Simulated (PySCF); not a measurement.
# C3H3Br: the cost of one run

Programs: PySCF 2.14.0, with routines of our own; each step states its level. All values are computed. Atoms count from 0.

## Step 1: The system as given

7 atoms, charge 0, multiplicity 1; geometry from: GFN2-xTB.

## Step 2: Geometry optimisation at PBE0-D3(BJ)/def2-SVP

What the job is given:

```
{"job": {"xc": "PBE0", "basis": "def2-SVP", "d3": "d3bj", "grid": 1, "maxiter": 30, "shake": 0.01, "kind": "geom"}, "charge": 0, "multiplicity": 1}
C     -1.346930    -0.009900     0.018730
C     -0.086010    -0.120260     0.015930
C      1.188320    -0.213120     0.007130
Br     2.372460     1.313640    -0.281180
H     -1.948310    -0.108580    -0.898480
H     -1.920460     0.230070     0.916030
H      1.774890    -1.120950     0.171910
```

The run is started by

```
$ OMP_NUM_THREADS=1 python heavy_run.py task.json out
```

The driver reads the jobs from task.json and runs them one after another.

**Question.** How long does this first job take on 1 thread of Arm Neoverse V1, shared host, and how much memory does it need?

About 18 s, with a peak of 0.37 GiB.
